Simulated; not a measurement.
# Nb2GaP3: what a guessed cell relaxes into, part 4 of 4

Aim: relax a trial structure of Nb2GaP3 and see where it ends.

DFT PBE, scalar-relativistic, plane waves, PAW. Earlier steps stand in the parts before.

## 6. What came out

This closing draws on all 4 parts. Changes of volume or cell count from the first structure of part 1.

```
                              quantity                                                                       value
symmetry at the end (tolerance 0.05 Å)                                                space group P6/mmm (No. 191)
                     conventional cell  a = 6.514 Å, b = 6.514 Å, c = 3.284 Å, α = 90.00°, β = 90.00°, γ = 120.00°
                                volume                                                               20.12 Å³/atom
     energy over the elements, black P                                                               -0.16 eV/atom
                       gap on the mesh                                                                none (metal)
```

**Reading.** The space group P6/mmm (No. 191) is kept, and the volume per atom grows by 19.4 % from the first guess. A negative formation energy is needed for stability but isn't enough; other structures and compounds were not set against it here. No finished test with a distortion of lower symmetry is shown, so the end may be a saddle point. Other magnetic orders were not searched.

Wall-clock times with 6 atoms in the input, where recorded: PBE single point (2 runs), 2.8 to 14 s each; PBE cell relaxation (2 runs), 23 to 80 s each. They ran on one thread of Arm Neoverse V1. Launch command: `dft run input.yaml --threads 1 --pin off --max-ram 2560MiB --backend cpu --events-out ev --progress --plain --runs-dir out`. Each time covers all that its run computed. The hosts were shared, so the times are rough. The program was a development build.
